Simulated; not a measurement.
# RbMgF3: response at fixed volumes, part 2 of 2

This session takes RbMgF3 and sets out to find the volume at zero pressure and see how it responds at chosen volumes.

DFT PBEsol, scalar-relativistic, plane waves, PAW. The cell was made up by rule, so the compound may not exist in this form.

## Step 6: Elastic constants at 1.054 V0

File input.yaml:

```yaml
crystal:
  lattice:
    - [4.1332, 0.0, 0.0]
    - [0.0, 4.1332, 0.0]
    - [0.0, 0.0, 4.1332]
  atoms:
    - { symbol: Rb, position: [0.0, 0.0, 0.0] }
    - { symbol: Mg, position: [0.5, 0.5, 0.5] }
    - { symbol: F, position: [0.5, 0.5, 0.0] }
    - { symbol: F, position: [0.5, 0.0, 0.5] }
    - { symbol: F, position: [0.0, 0.5, 0.5] }
basis:
  ecutwfc: 420
kpoints:
  mp_grid: { grid: [6, 6, 6] }
hamiltonian:
  xc: pbesol
scf:
  occupations: { method: fixed }
output:
  forces: true
  stress: true
  eigenvalues: true
elastic:
  mode: relaxed_ion
  stencil: two_point
```

Launch:

```sh
$ dft run input.yaml --threads 1 --pin off --max-ram 1228MiB --backend cpu --events-out ev --progress --plain --runs-dir out
```

Output:

```text
Warning: RAYON_NUM_THREADS=1 ignored (pool sized by the plan → 1); use --threads N
Engine: dft, aarch64-unknown-linux-gnu
Pseudopotentials: kind: paw
Pseudopotential: Rb, paw, valence charge 9, recommended cutoff 420 eV (normal), Rb.paw
Pseudopotential: Mg, paw, valence charge 10, recommended cutoff 420 eV (normal), Mg.paw
Pseudopotential: F, paw, valence charge 7, recommended cutoff 420 eV (normal), F.paw
Functional definition: PBEsol
  exchange = pbesol_x
  correlation = pbesol_c
Crystal: 5 atoms, lattice volume = 70.609 Å³
Basis set: ecut = 420 eV, 1357 PW (Γ), exchange–correlation on 60×60×60 points (8 copies of the dense FFT grid, shifted against one another)
Bands: 25, of which v1, the nominal top of the filled ones, is band 20 counted from 1 (19 counted from 0)
Symmetry: 48 space group operations
Space group: Pm-3m (ITA 221), of the structure as read, at distance tolerance 4.1e-5 Å
k-points: 20 of 216
Non-local potential: Rb, projectors of the file, l = 0: 3, l = 1: 2, l = 2: 2
Non-local potential: Mg, projectors of the file, l = 0: 3, l = 1: 2, l = 2: 1
Non-local potential: F, projectors of the file, l = 0: 2, l = 1: 2, l = 2: 1
PAW form: soft (Blöchl's): semilocal exchange-correlation on the pseudo side does not see the compensation charge
PAW frozen core: Rb, regenerated for the run's functional, and the local potential with it (the file was generated under x = pbe(κ = 0.804, μ = 0.2195149727645171), c = pbe(β = 0.06672455060314922))
PAW frozen core: Mg, regenerated for the run's functional, and the local potential with it (the file was generated under x = pbe(κ = 0.804, μ = 0.2195149727645171), c = pbe(β = 0.06672455060314922))
PAW frozen core: F, regenerated for the run's functional, and the local potential with it (the file was generated under x = pbe(κ = 0.804, μ = 0.2195149727645171), c = pbe(β = 0.06672455060314922))
PAW one-centre angular grid: Rb, 110 points (default); XC on 64 Gauss nodes
PAW one-centre angular grid: Mg, 110 points (default); XC on 64 Gauss nodes
PAW one-centre angular grid: F, 110 points (default); XC on 64 Gauss nodes
Initial density: superposition of atomic densities (neutral atoms: chi_scale 0, normalization atom), corrected by the library's trained network
Initial wavefunctions: pseudopotential atomic-orbital guess
Functional: x = pbesol(κ = 0.804, μ = 0.12345679012345678), c = pbesol(β = 0.046)
SCF iter   1: F=—  HF=-7538.296146 eV  |F-HF|=—  |Δ(HF+E_count)|=         —  Δρ=1.32e-2  dr2=7.65e-2  ethr=1.77e-3  ⟨swp⟩=4.9  Hψ=2136  notcnv=0  defer=49
preconditioner: auto → Resta (q_TF=auto, 2.482 Å⁻¹)  ε∞=3.0  [insulator: Δε(μ)=6.563 eV  Ē_g=17.837 eV  n_scr=18 (ndim 8)  ℏωp=25.0 eV  f_vac=0.026  ε∞_Penn≈3.0]
SCF iter   2: F=—  HF=-7538.273174 eV  |F-HF|=—  |Δ(HF+E_count)|=   2.30e-2  Δρ=2.40e-3  dr2=1.45e-3  ethr=1.91e-4  ⟨swp⟩=2.1  Hψ=996  notcnv=0  defer=54
SCF iter   3: F=—  HF=-7538.272890 eV  |F-HF|=—  |Δ(HF+E_count)|=   2.84e-4  Δρ=7.86e-4  dr2=3.08e-4  ethr=3.62e-6  ⟨swp⟩=2.0  Hψ=844  notcnv=0  defer=54
SCF iter   4: F=—  HF=-7538.272960 eV  |F-HF|=—  |Δ(HF+E_count)|=   7.06e-5  Δρ=1.71e-4  dr2=1.33e-5  ethr=7.71e-7  ⟨swp⟩=2.7  Hψ=888  notcnv=0  defer=53
SCF iter   5: F=—  HF=-7538.273055 eV  |F-HF|=—  |Δ(HF+E_count)|=   9.47e-5  Δρ=2.67e-5  dr2=5.35e-7  ethr=3.33e-8  ⟨swp⟩=2.0  Hψ=846  notcnv=0  defer=30
SCF iter   6: F=—  HF=-7538.273057 eV  |F-HF|=—  |Δ(HF+E_count)|=   1.97e-6  Δρ=6.12e-6  dr2=1.99e-8  ethr=1.34e-9  ⟨swp⟩=2.0  Hψ=843  notcnv=0  defer=21
SCF iter   7: F=—  HF=-7538.273057 eV  |F-HF|=—  |Δ(HF+E_count)|=   8.34e-9  Δρ=1.40e-6  dr2=1.45e-9  ethr=4.98e-11  ⟨swp⟩=2.0  Hψ=837  notcnv=0  defer=21
SCF iter   8: F=—  HF=-7538.273057 eV  |F-HF|=—  |Δ(HF+E_count)|=  1.61e-10  Δρ=3.83e-7  dr2=6.64e-11  ethr=3.63e-12  ⟨swp⟩=2.0  Hψ=880  notcnv=0  defer=21
SCF iter   9: F=—  HF=-7538.273057 eV  |F-HF|=—  |Δ(HF+E_count)|=  1.18e-11  Δρ=2.82e-8  dr2=3.23e-13  ethr=1.66e-13 (applied; sched 1.00e-12)  ⟨swp⟩=2.1  Hψ=780  notcnv=0  defer=21
SCF iter  10: F=-7538.273057 eV  HF=-7538.273057 eV  |F-HF|=0.00e0  |Δ(HF+E_count)|=    0.00e0  Δρ=5.10e-9  dr2=9.37e-15  ethr=1.00e-12  ⟨swp⟩=10.9  Hψ=2890  notcnv=0
SCF 1 converged in 10 iterations: F = -7538.273057 eV  dr2 = 9.37e-15
Crystal: 5 atoms, lattice volume = 70.468 Å³
Symmetry: 16 space group operations
k-points: 40 of 216
Initial density: handed on by an earlier stage of this run
Initial wavefunctions: those handed on with the density
iter 1 solved again at ethr=5.28e-8 eV; its pass at ethr=3.10e-3 eV (dr2=2.11e-5 eV) is discarded
SCF iter   1: F=—  HF=-7538.275844 eV  |F-HF|=—  |Δ(HF+E_count)|=         —  Δρ=1.76e-4  dr2=2.35e-5  ethr=5.28e-8  ⟨swp⟩=3.1  Hψ=4846  notcnv=0  defer=114
preconditioner: auto → Resta (q_TF=auto, 2.483 Å⁻¹)  ε∞=2.9  [insulator: Δε(μ)=6.743 eV  Ē_g=17.954 eV  n_scr=18 (ndim 8)  ℏωp=25.0 eV  f_vac=0.025  ε∞_Penn≈2.9]
SCF iter   2: F=—  HF=-7538.275929 eV  |F-HF|=—  |Δ(HF+E_count)|=   8.49e-5  Δρ=1.04e-4  dr2=5.91e-6  ethr=5.28e-8  ⟨swp⟩=2.0  Hψ=1745  notcnv=0  defer=45
SCF iter   3: F=—  HF=-7538.275922 eV  |F-HF|=—  |Δ(HF+E_count)|=   7.45e-6  Δρ=4.23e-5  dr2=1.51e-6  ethr=1.48e-8  ⟨swp⟩=2.9  Hψ=1612  notcnv=0  defer=41
SCF iter   4: F=—  HF=-7538.275926 eV  |F-HF|=—  |Δ(HF+E_count)|=   3.83e-6  Δρ=8.51e-6  dr2=5.52e-8  ethr=3.76e-9  ⟨swp⟩=2.7  Hψ=1678  notcnv=0  defer=40
SCF iter   5: F=—  HF=-7538.275926 eV  |F-HF|=—  |Δ(HF+E_count)|=   1.37e-8  Δρ=3.31e-6  dr2=6.40e-9  ethr=1.38e-10  ⟨swp⟩=2.6  Hψ=1833  notcnv=0  defer=40
SCF iter   6: F=—  HF=-7538.275926 eV  |F-HF|=—  |Δ(HF+E_count)|=   4.05e-9  Δρ=6.87e-7  dr2=3.59e-10  ethr=1.60e-11  ⟨swp⟩=2.0  Hψ=1375  notcnv=0  defer=40
SCF iter   7: F=—  HF=-7538.275926 eV  |F-HF|=—  |Δ(HF+E_count)|=  2.93e-10  Δρ=7.38e-7  dr2=2.21e-10  ethr=8.98e-13 (applied; sched 1.00e-12)  ⟨swp⟩=2.0  Hψ=1555  notcnv=0  defer=40
SCF iter   8: F=—  HF=-7538.275926 eV  |F-HF|=—  |Δ(HF+E_count)|=  4.64e-11  Δρ=1.36e-7  dr2=9.29e-12  ethr=5.53e-13 (applied; sched 1.00e-12)  ⟨swp⟩=2.0  Hψ=1548  notcnv=0  defer=40
SCF iter   9: F=—  HF=-7538.275926 eV  |F-HF|=—  |Δ(HF+E_count)|=  4.55e-12  Δρ=1.74e-8  dr2=1.83e-13  ethr=2.32e-14 (applied; sched 1.00e-12)  ⟨swp⟩=2.0  Hψ=1547  notcnv=0  defer=40
SCF iter  10: F=-7538.275926 eV  HF=-7538.275926 eV  |F-HF|=1.82e-12  |Δ(HF+E_count)|=    0.00e0  Δρ=2.46e-9  dr2=4.29e-15  ethr=1.00e-12  ⟨swp⟩=4.9  Hψ=3535  notcnv=0
SCF 2 converged in 10 iterations: F = -7538.275926 eV  dr2 = 4.29e-15
Crystal: 5 atoms, lattice volume = 70.750 Å³
iter 1 solved again at ethr=1.73e-10 eV; its pass at ethr=3.10e-3 eV (dr2=6.91e-8 eV) is discarded
SCF iter   1: F=—  HF=-7538.270003 eV  |F-HF|=—  |Δ(HF+E_count)|=         —  Δρ=1.40e-5  dr2=7.22e-8  ethr=1.73e-10  ⟨swp⟩=3.6  Hψ=4929  notcnv=0  defer=47
preconditioner: auto → Resta (q_TF=auto, 2.481 Å⁻¹)  ε∞=2.9  [insulator: Δε(μ)=6.717 eV  Ē_g=17.932 eV  n_scr=18 (ndim 8)  ℏωp=25.0 eV  f_vac=0.026  ε∞_Penn≈2.9]
SCF iter   2: F=—  HF=-7538.270088 eV  |F-HF|=—  |Δ(HF+E_count)|=   8.52e-5  Δρ=1.36e-5  dr2=6.12e-8  ethr=1.73e-10  ⟨swp⟩=3.1  Hψ=2178  notcnv=0  defer=47
SCF iter   3: F=—  HF=-7538.270088 eV  |F-HF|=—  |Δ(HF+E_count)|=   1.65e-8  Δρ=6.95e-6  dr2=1.38e-8  ethr=1.53e-10  ⟨swp⟩=3.0  Hψ=1847  notcnv=0  defer=47
SCF iter   4: F=—  HF=-7538.270088 eV  |F-HF|=—  |Δ(HF+E_count)|=   1.58e-9  Δρ=2.77e-6  dr2=2.21e-9  ethr=3.46e-11  ⟨swp⟩=2.0  Hψ=1573  notcnv=0  defer=47
SCF iter   5: F=—  HF=-7538.270088 eV  |F-HF|=—  |Δ(HF+E_count)|=  5.58e-10  Δρ=9.17e-7  dr2=3.16e-10  ethr=5.52e-12  ⟨swp⟩=2.1  Hψ=1664  notcnv=0  defer=47
SCF iter   6: F=—  HF=-7538.270088 eV  |F-HF|=—  |Δ(HF+E_count)|=  3.09e-11  Δρ=5.97e-7  dr2=1.44e-10  ethr=7.90e-13 (applied; sched 1.00e-12)  ⟨swp⟩=2.2  Hψ=1387  notcnv=0  defer=47
SCF iter   7: F=—  HF=-7538.270088 eV  |F-HF|=—  |Δ(HF+E_count)|=  6.37e-12  Δρ=4.46e-7  dr2=7.91e-11  ethr=3.60e-13 (applied; sched 1.00e-12)  ⟨swp⟩=1.5  Hψ=1169  notcnv=0  defer=47
SCF iter   8: F=—  HF=-7538.270088 eV  |F-HF|=—  |Δ(HF+E_count)|=  1.46e-11  Δρ=9.59e-8  dr2=3.56e-12  ethr=1.98e-13 (applied; sched 1.00e-12)  ⟨swp⟩=2.0  Hψ=1597  notcnv=0  defer=47
SCF iter   9: F=—  HF=-7538.270088 eV  |F-HF|=—  |Δ(HF+E_count)|=  9.09e-13  Δρ=4.35e-8  dr2=6.94e-13  ethr=8.91e-15 (applied; sched 1.00e-12)  ⟨swp⟩=2.0  Hψ=1541  notcnv=0  defer=47
SCF iter  10: F=-7538.270088 eV  HF=-7538.270088 eV  |F-HF|=1.82e-12  |Δ(HF+E_count)|=    0.00e0  Δρ=1.02e-9  dr2=5.50e-16  ethr=1.00e-12  ⟨swp⟩=3.2  Hψ=4279  notcnv=0
SCF 3 converged in 10 iterations: F = -7538.270088 eV  dr2 = 5.50e-16
Symmetry: 8 space group operations
k-points: 52 of 216
iter 1 solved again at ethr=1.09e-8 eV; its pass at ethr=3.10e-3 eV (dr2=4.36e-6 eV) is discarded
SCF iter   1: F=—  HF=-7538.272961 eV  |F-HF|=—  |Δ(HF+E_count)|=         —  Δρ=9.66e-5  dr2=2.49e-6  ethr=1.09e-8  ⟨swp⟩=3.0  Hψ=6505  notcnv=0  defer=143
preconditioner: auto → Resta (q_TF=auto, 2.482 Å⁻¹)  ε∞=2.9  [insulator: Δε(μ)=6.731 eV  Ē_g=17.944 eV  n_scr=18 (ndim 8)  ℏωp=25.0 eV  f_vac=0.026  ε∞_Penn≈2.9]
SCF iter   2: F=—  HF=-7538.273048 eV  |F-HF|=—  |Δ(HF+E_count)|=   8.74e-5  Δρ=5.42e-5  dr2=9.13e-7  ethr=6.22e-9  ⟨swp⟩=2.0  Hψ=2226  notcnv=0  defer=61
SCF iter   3: F=—  HF=-7538.273048 eV  |F-HF|=—  |Δ(HF+E_count)|=   5.00e-7  Δρ=3.07e-5  dr2=3.69e-7  ethr=2.28e-9  ⟨swp⟩=2.0  Hψ=2286  notcnv=0  defer=61
SCF iter   4: F=—  HF=-7538.273048 eV  |F-HF|=—  |Δ(HF+E_count)|=   8.31e-8  Δρ=6.52e-6  dr2=1.33e-8  ethr=9.23e-10  ⟨swp⟩=2.0  Hψ=1719  notcnv=0  defer=61
SCF iter   5: F=—  HF=-7538.273048 eV  |F-HF|=—  |Δ(HF+E_count)|=  1.64e-10  Δρ=3.10e-6  dr2=3.17e-9  ethr=3.32e-11  ⟨swp⟩=2.0  Hψ=1897  notcnv=0  defer=61
SCF iter   6: F=—  HF=-7538.273048 eV  |F-HF|=—  |Δ(HF+E_count)|=   1.56e-9  Δρ=7.61e-7  dr2=2.10e-10  ethr=7.93e-12  ⟨swp⟩=2.0  Hψ=2288  notcnv=0  defer=61
SCF iter   7: F=—  HF=-7538.273048 eV  |F-HF|=—  |Δ(HF+E_count)|=  3.91e-11  Δρ=1.28e-7  dr2=5.65e-12  ethr=5.25e-13 (applied; sched 1.00e-12)  ⟨swp⟩=2.0  Hψ=2288  notcnv=0  defer=61
SCF iter   8: F=—  HF=-7538.273048 eV  |F-HF|=—  |Δ(HF+E_count)|=    0.00e0  Δρ=3.80e-8  dr2=5.09e-13  ethr=1.41e-14 (applied; sched 1.00e-12)  ⟨swp⟩=2.0  Hψ=2274  notcnv=0  defer=61
SCF iter   9: F=—  HF=-7538.273048 eV  |F-HF|=—  |Δ(HF+E_count)|=    0.00e0  Δρ=1.85e-8  dr2=1.28e-13  ethr=1.00e-12  ⟨swp⟩=4.6  Hψ=4458  notcnv=0
SCF iter  10: F=-7538.273048 eV  HF=-7538.273048 eV  |F-HF|=1.82e-12  |Δ(HF+E_count)|=  1.82e-12  Δρ=1.49e-9  dr2=2.07e-15  ethr=1.00e-12  ⟨swp⟩=4.0  Hψ=4383  notcnv=0
SCF 4 converged in 10 iterations: F = -7538.273048 eV  dr2 = 2.07e-15
iter 1 solved again at ethr=1.88e-10 eV; its pass at ethr=3.10e-3 eV (dr2=7.51e-8 eV) is discarded
SCF iter   1: F=—  HF=-7538.272961 eV  |F-HF|=—  |Δ(HF+E_count)|=         —  Δρ=1.47e-5  dr2=7.98e-8  ethr=1.88e-10  ⟨swp⟩=2.9  Hψ=5934  notcnv=0  defer=62
preconditioner: auto → Resta (q_TF=auto, 2.482 Å⁻¹)  ε∞=2.9  [insulator: Δε(μ)=6.731 eV  Ē_g=17.943 eV  n_scr=18 (ndim 8)  ℏωp=25.0 eV  f_vac=0.026  ε∞_Penn≈2.9]
SCF iter   2: F=—  HF=-7538.273048 eV  |F-HF|=—  |Δ(HF+E_count)|=   8.77e-5  Δρ=1.34e-5  dr2=6.21e-8  ethr=1.88e-10  ⟨swp⟩=3.2  Hψ=2866  notcnv=0  defer=62
SCF iter   3: F=—  HF=-7538.273048 eV  |F-HF|=—  |Δ(HF+E_count)|=   1.77e-8  Δρ=6.60e-6  dr2=1.34e-8  ethr=1.55e-10  ⟨swp⟩=2.8  Hψ=2281  notcnv=0  defer=62
SCF iter   4: F=—  HF=-7538.273048 eV  |F-HF|=—  |Δ(HF+E_count)|=   3.06e-9  Δρ=3.12e-6  dr2=2.95e-9  ethr=3.35e-11  ⟨swp⟩=2.0  Hψ=1941  notcnv=0  defer=62
SCF iter   5: F=—  HF=-7538.273048 eV  |F-HF|=—  |Δ(HF+E_count)|=  1.58e-10  Δρ=1.32e-6  dr2=6.07e-10  ethr=7.38e-12  ⟨swp⟩=2.0  Hψ=2063  notcnv=0  defer=62
SCF iter   6: F=—  HF=-7538.273048 eV  |F-HF|=—  |Δ(HF+E_count)|=  6.82e-11  Δρ=8.86e-7  dr2=2.96e-10  ethr=1.52e-12  ⟨swp⟩=1.0  Hψ=1248  notcnv=0  defer=62
SCF iter   7: F=—  HF=-7538.273048 eV  |F-HF|=—  |Δ(HF+E_count)|=  1.82e-11  Δρ=6.60e-7  dr2=1.65e-10  ethr=7.39e-13 (applied; sched 1.00e-12)  ⟨swp⟩=1.0  Hψ=1248  notcnv=0  defer=62
SCF iter   8: F=—  HF=-7538.273048 eV  |F-HF|=—  |Δ(HF+E_count)|=  2.00e-11  Δρ=2.75e-7  dr2=2.85e-11  ethr=4.12e-13 (applied; sched 1.00e-12)  ⟨swp⟩=2.0  Hψ=1946  notcnv=0  defer=62
SCF iter   9: F=—  HF=-7538.273048 eV  |F-HF|=—  |Δ(HF+E_count)|=  5.46e-12  Δρ=4.89e-8  dr2=8.36e-13  ethr=7.12e-14 (applied; sched 1.00e-12)  ⟨swp⟩=2.0  Hψ=2169  notcnv=0  defer=62
SCF iter  10: F=-7538.273048 eV  HF=-7538.273048 eV  |F-HF|=1.82e-12  |Δ(HF+E_count)|=    0.00e0  Δρ=1.81e-9  dr2=1.66e-15  ethr=1.00e-12  ⟨swp⟩=3.5  Hψ=5590  notcnv=0
SCF 5 converged in 10 iterations: F = -7538.273048 eV  dr2 = 1.66e-15
SCF converged after 10 iterations
Free energy (F): -7538.273057 eV
Harris-Foulkes:  -7538.273057 eV  (|F-HF|=0.00e0)
Internal energy: -7538.273057 eV  (E = F + TS)
E sigma→0 (E₀):  -7538.273057 eV
Fermi energy:    2.637329 eV
--- Per-component energies (eV) ---
  E_band       = -481.240437
  E_kinetic    = 890.556721
  E_local      = -3816.589251  (includes V_loc(G=0)·N_el)
  E_nonlocal   = 491.584802
  E_hartree    = 1348.446263
  E_xc         = -396.267067
  E_vxc        = -480.936675  (∫ρ·V_xc dr)
  E_paw        = -3431.677387  (= ΣΔE_a)
  E_vpaw       = -262.754723  (= ΣTr[D̂ρ^β])
  E_aug_tail   = 0.006167  (compensation charges beyond the density's cutoff)
  E_ewald      = -2624.643165
  E_core_change = 0.309861  (= ΣΔE_core)
  E_smearing   = -0.000000  (= −TS)
  E_closure    = -0.000000  (closes the sum)
  Σ components = -7538.273057   (vs F -7538.273057, Δ=0.00e0)
--- Forces (eV/Å), atoms counted from 1 ---
  atom   1  Rb    -0.00000000     0.00000000     0.00000000
  atom   2  Mg     0.00000000     0.00000000    -0.00000000
  atom   3  F     -0.00000000    -0.00000000    -0.00000000
  atom   4  F      0.00000000    -0.00000000     0.00000000
  atom   5  F      0.00000000     0.00000000     0.00000000
  max |Σ_I F_I| component: 8.34e-29 eV/Å
--- Stress (GPa, compression-positive) ---
       -3.335294      -0.000000       0.000000
       -0.000000      -3.335294       0.000000
        0.000000       0.000000      -3.335294
  P = ⅓ Tr σ = -3.3353 GPa (-33.353 kbar)
--- Band table (eV; the first three rows and the last of 20) ---
  k-point 0: bands = ["-68.2611", "-35.2100", "-35.2100", "-35.2100", "-19.5053", "-16.9861", "-16.5550", "-16.5550", "-3.6429", "-3.6429", "-3.6429", "0.5910", "0.5910", "0.5910", "2.0906", "2.0906", "2.0906", "2.4472", "2.4472", "2.4472", "9.3696", "12.2226", "12.2226", "14.7969", "14.7969"]
  k-point 1: bands = ["-68.2611", "-35.2109", "-35.2099", "-35.2099", "-19.4854", "-16.9771", "-16.5814", "-16.5534", "-3.6377", "-3.6083", "-3.6083", "0.5794", "0.5885", "0.5885", "2.0319", "2.0458", "2.0458", "2.1956", "2.3903", "2.3903", "9.8601", "12.4749", "12.5769", "14.9070", "14.9070"]
  k-point 2: bands = ["-68.2611", "-35.2129", "-35.2099", "-35.2099", "-19.4443", "-16.9600", "-16.6345", "-16.5502", "-3.6267", "-3.5363", "-3.5363", "0.5706", "0.5706", "0.5992", "1.6956", "1.9194", "1.9926", "1.9926", "2.2534", "2.2534", "11.0321", "13.0205", "13.0541", "15.1144", "15.1144"]
  k-point 19: bands = ["-68.2610", "-35.2137", "-35.2137", "-35.2137", "-19.3525", "-16.6911", "-16.6911", "-16.6911", "-4.0035", "-4.0035", "-4.0035", "-0.9520", "1.6072", "1.6072", "1.6072", "1.6177", "1.6177", "2.6373", "2.6373", "2.6373", "12.4157", "12.4157", "12.4157", "16.1510", "16.7721"]
--- Elastic constants: 2 strain directions × 2 members + reference (group order 48) ---
  dense FFT box of the reference and of every strained cell: 30×30×30
  strains applied: 11, 23; error gains: componentwise 1.00 (the most a stress slope's error grows in a printed constant), spectral 1.73 (1 for all six strains in a standard setting)
  C = ∂σ_k/∂η_j (tension-positive GPa; Voigt order 11 22 33 23 13 12):
        97.746     34.693     34.693     -0.000     -0.000     -0.000
        34.693     97.746     34.693     -0.000     -0.000     -0.000
        34.693     34.693     97.746     -0.000     -0.000     -0.000
         0.000     -0.000     -0.000     44.220      0.000      0.000
         0.000      0.000     -0.000     -0.000     44.220     -0.000
        -0.000     -0.000      0.000      0.000      0.000     44.220
  reference stress σ⁰ (GPa):      3.335      3.335      3.335     -0.000     -0.000      0.000
  C* (energy form; C + prestress term) asymmetry max|C*_kj − C*_jk| = 2.842e-14 GPa — a small one proves nothing (zero by symmetry where the batch's group is 432, −43m or m−3m); a large one is finite-difference/SCF noise where every solve meets its electron count
  moduli (Voigt/Reuss/Hill, GPa): K = 55.71/55.71/55.71   G = 39.14/38.09/38.61   E = 94.10   ν = 0.218
  mechanically stable: yes (min eigenvalue of sym C = 44.22 GPa)
  strain η (Voigt 11):  stress-route row diagonal C_11 = 97.75 GPa, energy-path curvature d²(F+E_count+ΔE)/dδ²/Ω₀ = 101.13 GPa
         δ    σ_11 (GPa)             F (eV)   n_scf  n_hpsi   n_pw
    -2.000e-3       3.1372       -7538.2759258      10   21958   1406   relax 0 steps, max|allowed force component| 3.55e-30 eV/Å
     2.000e-3       3.5282       -7538.2700882      10   22850   1409   relax 0 steps, max|allowed force component| 1.87e-29 eV/Å
  strain η (Voigt 23):  stress-route row diagonal C_44 = 44.22 GPa, energy-path curvature d²(F+E_count+ΔE)/dδ²/Ω₀ = 44.33 GPa
         δ    σ_23 (GPa)             F (eV)   n_scf  n_hpsi   n_pw
    -2.000e-3      -0.0884       -7538.2730483      10   31206   1406   relax 0 steps, max|allowed force component| 1.04e-29 eV/Å
     2.000e-3       0.0884       -7538.2730483      10   28174   1406   relax 0 steps, max|allowed force component| 9.94e-30 eV/Å
```

Run time: 44 s. Hardware: 1 thread of Arm Neoverse N1, shared host; peak memory 0.38 GiB.

The cell stands under -3.3 GPa, so these are stress–strain coefficients at that pressure.

Derived from the tensor and the density, 3.922 g/cm³, with v_l = √((B+4G/3)/ρ), v_t = √(G/ρ), v_m = [(2/v_t³+1/v_l³)/3]^(−1/3) and Θ = (ħ/k_B)·v_m·(6π²n/V)^(1/3):

| quantity | value |
| --- | --- |
| bulk modulus B | 55.7 GPa |
| shear modulus G | 38.6 GPa |
| B/G | 1.44 |
| universal anisotropy index | 0.14 |
| sound speeds v_l, v_t | 5228, 3138 m/s |
| Debye temperature Θ | 428 K |

Young's modulus by Cartesian direction:

```csv
direction,E (GPa)
"(1, 0, 0)",80
"(0, 1, 0)",80
"(0, 0, 1)",80
"(1, 1, 0)",97
"(1, 0, 1)",97
"(0, 1, 1)",97
"(1, 1, 1)",105
```

## Step 7: Summary of results

What follows sums up all 2 parts.

| quantity | value |
| --- | --- |
| reference volume V0, last point of the coarse search | 13.40 Å³/atom at 0.0 GPa |
| pressure, gap at 1.054 V0 | -3.3 GPa, 6.73 eV |
| C11, C12, C44 (relaxed-ion at 1.054 V0) | 98, 35, 44 GPa |
| B, G, E (Hill) (relaxed-ion at 1.054 V0) | 56, 39, 94 GPa |
| Poisson ratio (relaxed-ion at 1.054 V0) | 0.22 |
| Debye temperature at 1.054 V0 | 428 K |

In words: It is stable against strain at 1.054 V0: the least eigenvalue of C is 44 GPa. B/G = 1.44 lies under 1.75, which by Pugh's rule of thumb suggests brittle behaviour; Young's modulus ranges from about 80 to 105 GPa with direction.

These are semilocal Kohn-Sham gaps, which aren't the measured quantity. Such gaps usually fall short of the measured ones.
